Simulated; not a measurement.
# MoPd: which structure is lowest, part 4 of 4

Which of 2 starting structures gives the lowest energy for MoPd? Each is relaxed alike.

DFT r2SCAN, scalar-relativistic, plane waves, PAW. Earlier steps stand in the parts before.

### 9 Relaxing cell and atoms (candidate B)

Contents of input.yaml:

```yaml
crystal:
  lattice:
    - [3.1518862381, 0.0, 0.0]
    - [0.0, 3.1518862381, 0.0]
    - [0.0, 0.0, 3.1518862381]
  atoms:
    - { symbol: Mo, position: [0.0, 0.0, 0.0] }
    - { symbol: Pd, position: [0.5, 0.5, 0.5] }
basis:
  ecutwfc: 500
kpoints:
  mp_grid: { grid: [18, 18, 18] }
hamiltonian:
  xc: r2scan
scf:
  occupations: { method: gaussian, width: 0.1 }
output:
  forces: true
  stress: true
  eigenvalues: true
relax:
  adjacent_minimum: "off"
  f_tol: 0.01
  max_steps: 80
  cell: { stress_tol: 0.05 }
```

Command:

```sh
dft run input.yaml --threads 1 --pin off --max-ram 2560MiB --backend cpu --events-out ev --progress --plain --runs-dir out
```

Output:

```text
Warning: RAYON_NUM_THREADS=1 ignored (pool sized by the plan → 1); use --threads N
Engine: dft, aarch64-unknown-linux-gnu
Pseudopotentials: kind: paw
Pseudopotential: Mo, paw, valence charge 14, recommended cutoff 500 eV (meta_gga), Mo.paw
Pseudopotential: Pd, paw, valence charge 18, recommended cutoff 500 eV (meta_gga), Pd.paw
Functional definition: r2SCAN
  parameter k0 = 0.174
  parameter k1 = 0.065
  parameter a1 = 4.9479
  exchange = r2scan_x(k0 = k0, k1 = k1, a1 = a1)
  correlation = r2scan_c
Crystal: 2 atoms, lattice volume = 31.312 Å³
Basis set: ecut = 500 eV, 799 PW (Γ), exchange–correlation on 96×96×96 points (64 copies of the dense FFT grid, shifted against one another)
Bands: 20, of which v1, the nominal top of the filled ones, is band 16 counted from 1 (15 counted from 0)
Symmetry: 48 space group operations
Space group: Pm-3m (ITA 221), of the structure as read, at distance tolerance 3.2e-5 Å
k-points: 220 of 5832
Non-local potential: Mo, projectors of the file, l = 0: 3, l = 1: 2, l = 2: 2, l = 3: 1
Non-local potential: Pd, projectors of the file, l = 0: 2, l = 1: 2, l = 2: 2, l = 3: 1
PAW form: soft (Blöchl's): semilocal exchange-correlation on the pseudo side does not see the compensation charge
PAW frozen core: Mo, regenerated for the run's functional (the file was generated under x = pbe(κ = 0.804, μ = 0.2195149727645171), c = pbe(β = 0.06672455060314922))
PAW frozen core: Pd, regenerated for the run's functional (the file was generated under x = pbe(κ = 0.804, μ = 0.2195149727645171), c = pbe(β = 0.06672455060314922))
PAW one-centre angular grid: Mo, 590 points (default); XC on 160 Gauss nodes
PAW one-centre angular grid: Pd, 590 points (default); XC on 160 Gauss nodes
Initial density: superposition of atomic densities (neutral atoms: chi_scale 0, normalization atom), corrected by the library's trained network
Initial wavefunctions: pseudopotential atomic-orbital guess
Functional: x = r2scan, c = r2scan; τ floored in thin density (d = 2e-4 eV/Å³)
SCF iter   1: F=—  HF=-11952.257967 eV  |F-HF|=—  |Δ(HF+E_count)|=         —  Δρ=2.06e-2  dr2=1.92e-1  dr2_τ=4.28e-2  ethr=1.77e-3  ⟨swp⟩=5.0  Hψ=19028  notcnv=0
preconditioner: auto → none  [metal: Δε(μ)=0.009 eV  Ē_g=5.909 eV  σ=0.100 eV  W_gap=0.05  n_scr=6 (ndim 8)  ℏωp=26.5 eV  f_vac=0.000  D(μ)=2.97/eV (n_scr^D=32)  sad-step TF]
SCF iter   2: F=—  HF=-11952.259696 eV  |F-HF|=—  |Δ(HF+E_count)|=   1.73e-3  Δρ=9.86e-3  dr2=1.84e-2  dr2_τ=9.92e-3  ethr=6.01e-4  ⟨swp⟩=2.0  Hψ=7082  notcnv=0  defer=6
SCF iter   3: F=—  HF=-11952.258154 eV  |F-HF|=—  |Δ(HF+E_count)|=   1.54e-3  Δρ=3.58e-3  dr2=1.86e-3  dr2_τ=1.23e-4  ethr=5.75e-5  ⟨swp⟩=2.2  Hψ=6259  notcnv=0  defer=6
SCF iter   4: F=—  HF=-11952.258036 eV  |F-HF|=—  |Δ(HF+E_count)|=   1.18e-4  Δρ=8.85e-4  dr2=9.15e-5  dr2_τ=2.48e-5  ethr=5.80e-6  ⟨swp⟩=1.9  Hψ=5758  notcnv=0  defer=6
SCF iter   5: F=—  HF=-11952.258043 eV  |F-HF|=—  |Δ(HF+E_count)|=   6.30e-6  Δρ=1.70e-4  dr2=1.08e-5  dr2_τ=1.03e-6  ethr=2.86e-7  ⟨swp⟩=2.0  Hψ=7585  notcnv=0  defer=6
SCF iter   6: F=—  HF=-11952.258046 eV  |F-HF|=—  |Δ(HF+E_count)|=   2.95e-6  Δρ=5.29e-5  dr2=1.13e-6  dr2_τ=1.77e-7  ethr=3.37e-8  ⟨swp⟩=2.0  Hψ=6064  notcnv=0  defer=6
SCF iter   7: F=-11952.258046 eV  HF=-11952.258046 eV  |F-HF|=5.38e-8  |Δ(HF+E_count)|=   1.10e-7  Δρ=1.65e-5  dr2=9.10e-8  dr2_τ=2.21e-9  ethr=3.13e-10  ⟨swp⟩=3.1  Hψ=17665  notcnv=0
SCF 1 converged in 7 iterations: F = -11952.258046 eV  dr2 = 9.10e-8
relax step   1: F+E_penalty+E_count = -11952.25804558 eV  Δ(F+E_penalty+E_count) = +0.000e0 eV  max|allowed force component| = 2.255e-29 eV/Å  Δτ_max = 0.0000 Å  P = -2.810 GPa  Ω = 31.312 Å³  (7 SCF iters, dr2 threshold 1.00e-7 eV, accepted)
Crystal: 2 atoms, lattice volume = 30.287 Å³
Basis set: ecut = 500 eV, 751 PW (Γ), exchange–correlation on 96×96×96 points (64 copies of the dense FFT grid, shifted against one another)
Initial density: handed on by an earlier stage of this run
Initial wavefunctions: those handed on with the density
iter 1 solved again at ethr=1.33e-4 eV; its pass at ethr=3.10e-3 eV (dr2=4.26e-2 eV) is discarded
SCF iter   1: F=—  HF=-11952.195069 eV  |F-HF|=—  |Δ(HF+E_count)|=         —  Δρ=9.04e-3  dr2=3.88e-2  dr2_τ=4.44e-2  ethr=1.33e-4  ⟨swp⟩=1.0  Hψ=22598  notcnv=0
preconditioner: auto → none  [metal: Δε(μ)=0.002 eV  Ē_g=6.022 eV  σ=0.100 eV  W_gap=0.01  n_scr=6 (ndim 8)  ℏωp=27.0 eV  f_vac=0.000  D(μ)=3.07/eV (n_scr^D=32)]
SCF iter   2: F=—  HF=-11952.284215 eV  |F-HF|=—  |Δ(HF+E_count)|=   8.91e-2  Δρ=2.21e-2  dr2=2.20e-1  dr2_τ=1.70e-2  ethr=1.21e-4  ⟨swp⟩=2.0  Hψ=8324  notcnv=0  recentre
SCF iter   3: F=—  HF=-11952.252871 eV  |F-HF|=—  |Δ(HF+E_count)|=   3.13e-2  Δρ=1.74e-3  dr2=3.90e-4  dr2_τ=6.96e-5  ethr=1.21e-4  ⟨swp⟩=2.1  Hψ=8084  notcnv=0  defer=2
SCF iter   4: F=—  HF=-11952.252931 eV  |F-HF|=—  |Δ(HF+E_count)|=   6.00e-5  Δρ=7.81e-4  dr2=7.21e-5  dr2_τ=1.84e-5  ethr=1.22e-6  ⟨swp⟩=2.7  Hψ=8650  notcnv=0  defer=2
SCF iter   5: F=—  HF=-11952.253016 eV  |F-HF|=—  |Δ(HF+E_count)|=   8.44e-5  Δρ=4.92e-4  dr2=7.95e-5  dr2_τ=2.56e-6  ethr=2.25e-7  ⟨swp⟩=2.0  Hψ=7907  notcnv=0  defer=2
SCF iter   6: F=—  HF=-11952.253003 eV  |F-HF|=—  |Δ(HF+E_count)|=   1.31e-5  Δρ=1.27e-4  dr2=4.49e-6  dr2_τ=3.17e-7  ethr=2.25e-7  ⟨swp⟩=2.4  Hψ=6509  notcnv=0  defer=2
SCF iter   7: F=—  HF=-11952.253002 eV  |F-HF|=—  |Δ(HF+E_count)|=   8.01e-7  Δρ=4.51e-5  dr2=6.49e-7  dr2_τ=2.14e-8  ethr=1.40e-8  ⟨swp⟩=2.5  Hψ=6875  notcnv=0  defer=2
SCF iter   8: F=—  HF=-11952.253002 eV  |F-HF|=—  |Δ(HF+E_count)|=   4.55e-8  Δρ=2.85e-5  dr2=2.50e-7  dr2_τ=1.01e-8  ethr=6.25e-10  ⟨swp⟩=4.0  Hψ=13837  notcnv=0
SCF iter   9: F=-11952.253002 eV  HF=-11952.253002 eV  |F-HF|=8.08e-9  |Δ(HF+E_count)|=   3.73e-8  Δρ=6.01e-6  dr2=1.09e-8  dr2_τ=5.45e-10  ethr=6.25e-10  ⟨swp⟩=4.0  Hψ=13923  notcnv=0
SCF 2 converged in 9 iterations: F = -11952.253002 eV  dr2 = 1.09e-8
relax step   2: F+E_penalty+E_count = -11952.25300182 eV  Δ(F+E_penalty+E_count) = +5.044e-3 eV  max|allowed force component| = 1.249e-30 eV/Å  Δτ_max = 0.0000 Å  P = +4.996 GPa  Ω = 30.287 Å³  energy of the carried Pulay correction = +1.156e-3 eV  (9 SCF iters, dr2 threshold 2.00e-7 eV, rejected (line search))
Crystal: 2 atoms, lattice volume = 30.935 Å³
iter 1 solved again at ethr=5.13e-5 eV; its pass at ethr=3.10e-3 eV (dr2=1.64e-2 eV) is discarded
SCF iter   1: F=—  HF=-11952.236777 eV  |F-HF|=—  |Δ(HF+E_count)|=         —  Δρ=6.03e-3  dr2=1.74e-2  dr2_τ=1.83e-2  ethr=5.13e-5  ⟨swp⟩=1.0  Hψ=22025  notcnv=0
preconditioner: auto → none  [metal: Δε(μ)=0.005 eV  Ē_g=5.899 eV  σ=0.100 eV  W_gap=0.03  n_scr=6 (ndim 8)  ℏωp=26.7 eV  f_vac=0.000  D(μ)=3.00/eV (n_scr^D=32)]
SCF iter   2: F=—  HF=-11952.276951 eV  |F-HF|=—  |Δ(HF+E_count)|=   4.02e-2  Δρ=1.58e-2  dr2=1.17e-1  dr2_τ=8.60e-3  ethr=5.13e-5  ⟨swp⟩=2.0  Hψ=8337  notcnv=0  recentre
SCF iter   3: F=—  HF=-11952.261913 eV  |F-HF|=—  |Δ(HF+E_count)|=   1.50e-2  Δρ=1.19e-3  dr2=2.37e-4  dr2_τ=4.47e-5  ethr=5.13e-5  ⟨swp⟩=2.1  Hψ=7385  notcnv=0  defer=1
SCF iter   4: F=—  HF=-11952.261910 eV  |F-HF|=—  |Δ(HF+E_count)|=   3.05e-6  Δρ=7.57e-4  dr2=7.14e-5  dr2_τ=1.15e-5  ethr=7.41e-7  ⟨swp⟩=1.9  Hψ=7147  notcnv=0  defer=1
SCF iter   5: F=—  HF=-11952.261955 eV  |F-HF|=—  |Δ(HF+E_count)|=   4.56e-5  Δρ=3.23e-4  dr2=3.25e-5  dr2_τ=1.22e-6  ethr=2.23e-7  ⟨swp⟩=2.0  Hψ=7933  notcnv=0  defer=1
SCF iter   6: F=—  HF=-11952.261945 eV  |F-HF|=—  |Δ(HF+E_count)|=   1.01e-5  Δρ=1.80e-4  dr2=9.81e-6  dr2_τ=4.62e-7  ethr=1.02e-7  ⟨swp⟩=2.0  Hψ=6547  notcnv=0  defer=1
SCF iter   7: F=—  HF=-11952.261944 eV  |F-HF|=—  |Δ(HF+E_count)|=   8.83e-7  Δρ=8.52e-5  dr2=2.13e-6  dr2_τ=8.01e-8  ethr=3.07e-8  ⟨swp⟩=2.0  Hψ=6070  notcnv=0  defer=1
SCF iter   8: F=—  HF=-11952.261943 eV  |F-HF|=—  |Δ(HF+E_count)|=   1.52e-6  Δρ=2.80e-5  dr2=2.25e-7  dr2_τ=8.74e-9  ethr=6.65e-9  ⟨swp⟩=2.4  Hψ=6542  notcnv=0  defer=1
SCF iter   9: F=—  HF=-11952.261943 eV  |F-HF|=—  |Δ(HF+E_count)|=   4.51e-8  Δρ=1.54e-6  dr2=6.12e-10  dr2_τ=2.65e-11  ethr=7.02e-10  ⟨swp⟩=2.3  Hψ=6761  notcnv=0  defer=1
SCF iter  10: F=-11952.261943 eV  HF=-11952.261943 eV  |F-HF|=3.64e-12  |Δ(HF+E_count)|=  2.11e-10  Δρ=1.21e-7  dr2=1.13e-12  dr2_τ=3.04e-12  ethr=1.00e-12  ⟨swp⟩=4.1  Hψ=22297  notcnv=0
SCF 3 converged in 10 iterations: F = -11952.261943 eV  dr2 = 1.13e-12
relax step   3: F+E_penalty+E_count = -11952.26194270 eV  Δ(F+E_penalty+E_count) = -3.897e-3 eV  max|allowed force component| = 2.261e-29 eV/Å  Δτ_max = 0.0000 Å  P = -0.112 GPa  Ω = 30.935 Å³  energy of the carried Pulay correction = +4.207e-4 eV  (10 SCF iters, accepted)
Crystal: 2 atoms, lattice volume = 30.920 Å³
iter 1 solved again at ethr=2.44e-8 eV; its pass at ethr=3.10e-3 eV (dr2=7.81e-6 eV) is discarded
SCF iter   1: F=—  HF=-11952.261952 eV  |F-HF|=—  |Δ(HF+E_count)|=         —  Δρ=1.36e-4  dr2=8.86e-6  dr2_τ=9.41e-6  ethr=2.44e-8  ⟨swp⟩=2.0  Hψ=21813  notcnv=0
preconditioner: auto → none  [metal: Δε(μ)=0.001 eV  Ē_g=5.891 eV  σ=0.100 eV  W_gap=0.00  n_scr=6 (ndim 8)  ℏωp=26.7 eV  f_vac=0.000  D(μ)=3.07/eV (n_scr^D=32)]
SCF iter   2: F=—  HF=-11952.261972 eV  |F-HF|=—  |Δ(HF+E_count)|=   2.04e-5  Δρ=3.48e-4  dr2=5.65e-5  dr2_τ=4.21e-6  ethr=2.44e-8  ⟨swp⟩=2.0  Hψ=7604  notcnv=0  recentre
SCF iter   3: F=—  HF=-11952.261965 eV  |F-HF|=—  |Δ(HF+E_count)|=   7.52e-6  Δρ=2.96e-5  dr2=1.39e-7  dr2_τ=2.11e-8  ethr=2.44e-8  ⟨swp⟩=2.0  Hψ=6180  notcnv=0
SCF iter   4: F=-11952.261965 eV  HF=-11952.261965 eV  |F-HF|=9.13e-9  |Δ(HF+E_count)|=   1.68e-9  Δρ=1.49e-5  dr2=2.76e-8  dr2_τ=4.96e-9  ethr=9.73e-11  ⟨swp⟩=4.8  Hψ=16454  notcnv=0
SCF 4 converged in 4 iterations: F = -11952.261965 eV  dr2 = 2.76e-8
relax step   4: F+E_penalty+E_count = -11952.26196474 eV  Δ(F+E_penalty+E_count) = -2.204e-5 eV  max|allowed force component| = 1.841e-29 eV/Å  Δτ_max = 0.0000 Å  P = -0.000 GPa  Ω = 30.920 Å³  energy of the carried Pulay correction = +4.375e-4 eV  (4 SCF iters, dr2 threshold 3.11e-8 eV, accepted)
Initial wavefunctions: pseudopotential atomic-orbital guess (no wavefunctions were taken with the density)
iter 1 solved again at ethr=9.53e-9 eV; its pass at ethr=3.10e-3 eV (dr2=3.05e-6 eV) is discarded
SCF iter   1: F=—  HF=-11952.261539 eV  |F-HF|=—  |Δ(HF+E_count)|=         —  Δρ=5.62e-5  dr2=1.67e-7  dr2_τ=8.73e-7  ethr=9.53e-9  ⟨swp⟩=3.9  Hψ=32774  notcnv=0
preconditioner: auto → none  [metal: Δε(μ)=0.005 eV  Ē_g=5.892 eV  σ=0.100 eV  W_gap=0.03  n_scr=6 (ndim 8)  ℏωp=26.7 eV  f_vac=0.000  D(μ)=3.07/eV (n_scr^D=32)]
SCF iter   2: F=—  HF=-11952.261539 eV  |F-HF|=—  |Δ(HF+E_count)|=   1.88e-7  Δρ=2.74e-5  dr2=7.72e-8  dr2_τ=2.88e-8  ethr=5.22e-10  ⟨swp⟩=2.0  Hψ=7886  notcnv=0
SCF iter   3: F=—  HF=-11952.261539 eV  |F-HF|=—  |Δ(HF+E_count)|=   8.54e-8  Δρ=3.00e-5  dr2=3.90e-7  dr2_τ=2.91e-8  ethr=2.41e-10  ⟨swp⟩=2.0  Hψ=6184  notcnv=0  recentre
SCF iter   4: F=—  HF=-11952.261539 eV  |F-HF|=—  |Δ(HF+E_count)|=   4.41e-8  Δρ=5.88e-6  dr2=8.68e-9  dr2_τ=2.62e-9  ethr=2.41e-10  ⟨swp⟩=2.0  Hψ=6236  notcnv=0
SCF iter   5: F=—  HF=-11952.261539 eV  |F-HF|=—  |Δ(HF+E_count)|=   1.54e-9  Δρ=1.41e-6  dr2=1.13e-10  dr2_τ=1.46e-10  ethr=2.71e-11  ⟨swp⟩=2.3  Hψ=5464  notcnv=0
SCF iter   6: F=-11952.261539 eV  HF=-11952.261539 eV  |F-HF|=0.00e0  |Δ(HF+E_count)|=  4.55e-10  Δρ=1.45e-7  dr2=2.87e-12  dr2_τ=1.59e-12  ethr=1.00e-12  ⟨swp⟩=6.0  Hψ=20038  notcnv=0
SCF 5 converged in 6 iterations: F = -11952.261539 eV  dr2 = 2.87e-12
relax step   5: F+E_penalty+E_count = -11952.26153900 eV  Δ(F+E_penalty+E_count) = +4.257e-4 eV  max|allowed force component| = 3.123e-30 eV/Å  Δτ_max = 0.0000 Å  P = -0.009 GPa  Ω = 30.920 Å³  stress off target by 9.41e-3 GPa  SCF on the basis re-selected at this cell (its energy is not comparable with the rows above)  (6 SCF iters)
basis re-selected at this cell: Δ(F+E_penalty+E_count) = +4.257e-4 eV, ΔP = -0.009 GPa vs the last step (what re-selecting the basis moved, of the pressure what is left beyond the Pulay correction that the steps carried, after the strain that the cell walked since its last selection, with what the two solves' SCF thresholds leave and, on support functions, any second-order correction that the steps lacked; it is no measure of the basis error at this ecutwfc). This SCF's stress stands 9.41e-3 GPa from its target on what of the cell is left free (relax.cell.stress_tol is 5.00e-2 GPa) and its largest allowed force component is 3.12e-30 eV/Å (relax.f_tol is 1.00e-2 eV/Å): within both
SCF converged after 6 iterations
Free energy (F): -11952.261539 eV
Harris-Foulkes:  -11952.261539 eV  (|F-HF|=0.00e0)
Internal energy: -11952.246192 eV  (E = F + TS)
E sigma→0 (E₀):  -11952.253865 eV
Entropy (-TS):   -0.015347 eV (-7.674 meV/atom)
Fermi energy:    20.341428 eV
--- Per-component energies (eV) ---
  E_band       = -235.297430
  E_kinetic    = 953.966266
  E_local      = -2649.312741  (includes V_loc(G=0)·N_el)
  E_nonlocal   = 358.846603
  E_hartree    = 1023.414460
  E_xc         = -338.413895
  E_vxc        = -488.860186  (∫ρ·V_xc dr)
  E_paw        = -6988.521157  (= ΣΔE_a)
  E_vpaw       = -491.224805  (= ΣTr[D̂ρ^β])
  E_aug_tail   = 0.000114  (compensation charges beyond the density's cutoff)
  E_vtau       = 34.458472  (kinetic-family band-sum trace: ∫τ·v_τ [+ j·A + Jᵃ·Aᵃ] dr)
  E_ewald      = -4311.552551
  E_core_change = -0.673290  (= ΣΔE_core)
  E_smearing   = -0.015347  (= −TS)
  E_closure    = 0.000000  (closes the sum)
  Σ components = -11952.261539   (vs F -11952.261539, Δ=0.00e0)
--- Forces (eV/Å), atoms counted from 1 ---
  atom   1  Mo     0.00000000     0.00000000    -0.00000000
  atom   2  Pd     0.00000000     0.00000000    -0.00000000
  max |Σ_I F_I| component: 6.44e-30 eV/Å
--- Stress (GPa, compression-positive) ---
       -0.009413      -0.000000      -0.000000
       -0.000000      -0.009413      -0.000000
       -0.000000      -0.000000      -0.009413
  P = ⅓ Tr σ = -0.0094 GPa (-0.094 kbar)
--- Band table (eV; the first three rows and the last of 220) ---
  k-point 0: bands = ["-67.0749", "-42.7667", "-31.9400", "-31.9400", "-31.9400", "-15.9478", "-15.9478", "-15.9478", "12.4746", "14.2795", "14.2795", "16.9599", "16.9599", "16.9599", "20.1733", "20.1733", "22.6951", "22.6951", "22.6951", "29.3142"]
  k-point 1: bands = ["-67.0748", "-42.7661", "-31.9415", "-31.9398", "-31.9398", "-15.9570", "-15.9474", "-15.9474", "12.5407", "14.3093", "14.3259", "16.9554", "16.9554", "16.9765", "20.1203", "20.1957", "22.5647", "22.5647", "22.6647", "29.0601"]
  k-point 2: bands = ["-67.0745", "-42.7643", "-31.9457", "-31.9393", "-31.9393", "-15.9833", "-15.9463", "-15.9463", "12.7360", "14.3979", "14.4610", "16.9436", "16.9436", "17.0253", "19.9652", "20.2598", "22.2203", "22.2203", "22.5766", "28.3898"]
  k-point 219: bands = ["-67.0652", "-42.6983", "-31.9842", "-31.9842", "-31.9842", "-16.1840", "-16.1840", "-16.1840", "15.9146", "15.9146", "15.9146", "17.2618", "17.2618", "17.2618", "18.4932", "18.4932", "22.9929", "22.9929", "27.4894", "29.7720"]
--- Relaxed structure (4 steps of the walk, 3 accepted, 1 SCFs on fresh bases) ---
  F+E_penalty+E_count = -11952.26153900 eV   max|allowed force component| = 3.123e-30 eV/Å   (the final SCF, on the basis selected at the relaxed cell)
  cell:  # Å, volume = 30.9200 Å³
    - [3.138677698105682, 9.429032019395841e-35, 1.3040150665121908e-34]
    - [9.429032019395841e-35, 3.138677698105682, 3.209883240645393e-35]
    - [1.3040150665121908e-34, 0.0, 3.138677698105682]
  atoms:
    - { symbol: Mo, position: [3.4733627502802965e-48, 1.4472344792834567e-49, 0.0] }
    - { symbol: Pd, position: [0.5, 0.5, 0.5] }
```

It took 66 s on 1 thread of Arm Neoverse V2, shared host; peak memory 0.5 GiB.

Step by step:

| step | E - E(step 1) (eV/cell) | largest force component (eV/Å) | pressure (GPa) | volume (Å³) |
| --- | --- | --- | --- | --- |
| 1 | 0.0000 | 0.0000 | -2.81 | 31.31 |
| 2 | 0.0050 | 0.0000 | 5.00 | 30.29 |
| 3 | -0.0039 | 0.0000 | -0.11 | 30.94 |
| 4 | -0.0039 | 0.0000 | 0.00 | 30.92 |
| 5 | -0.0035 | 0.0000 | -0.01 | 30.92 |

Step 1 is the start. Step 5 repeats the geometry before it on a plane-wave basis chosen anew for that cell, so its energy need not be comparable with the rows above. Step 2 was tried and not accepted.

|  | before | after | change |
| --- | --- | --- | --- |
| a (Å) | 3.152 | 3.139 | -0.4 % |
| b (Å) | 3.152 | 3.139 | -0.4 % |
| c (Å) | 3.152 | 3.139 | -0.4 % |
| volume (Å³/atom) | 15.66 | 15.46 | -1.3 % |
| shortest distance (Å) | 2.730 | 2.718 | -0.4 % |
| space group (0.01 Å) | Pm-3m | Pm-3m | same |

Forces and stress were held to the start's 48 operations: a distortion of lower symmetry was not tested.

### 10 What came out

What follows sums up all 4 parts.

Formation energies count from the elements, computed with the same settings in runs not shown here.

| candidate | start | space group at the end | atoms | volume (Å³/atom) | energy above the lowest (meV/atom) | gap on the mesh (eV) | formation energy (eV/atom) |
| --- | --- | --- | --- | --- | --- | --- | --- |
| A | CuAu (L1_0) type (P4/mmm, No. 123) | P4/mmm | 2 | 14.99 | 0.0 | 0.00 | +0.060 |
| B | caesium chloride type (Pm-3m, No. 221) | Pm-3m | 2 | 15.46 | 488.1 | 0.00 | +0.548 |

What this shows: The lowest is A, in P4/mmm; B follows 488 meV/atom higher. Other structures, not tried here, may lie lower. The lowest formation energy here, +0.06 eV/atom, is positive, so the elements lie lower than the structures tried; another structure of the compound can lie lower.
